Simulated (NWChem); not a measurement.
# C₂HF₃; SMILES FC=C(F)F

Computed with NWChem. The geometry was optimised at PBE0/def2-SVP. B3LYP is NWChem's, with the RPA form of VWN correlation. Total energies compare along this basis series because the functional is fixed.

```tsv
level	basis functions	energy (Ha)	highest occupied level (eV)	orbital gap (eV)	dipole (D)
B3LYP/pcseg-1	75	-376.2136	-7.30	7.58	1.24
B3LYP/aug-pcseg-1	124	-376.2344	-7.41	7.05	1.22
B3LYP/pcseg-2	164	-376.4520	-7.37	7.52	1.24
B3LYP/STO-3G	26	-370.9593	___	___	___
B3LYP/def2-SVP	75	-375.9968	-7.08	7.58	1.15
```

Question: Some entries are withheld; supply them.

Answer: 
- B3LYP/STO-3G, highest occupied level (eV): -3.19
- B3LYP/STO-3G, orbital gap (eV): 7.20
- B3LYP/STO-3G, dipole (D): 0.47
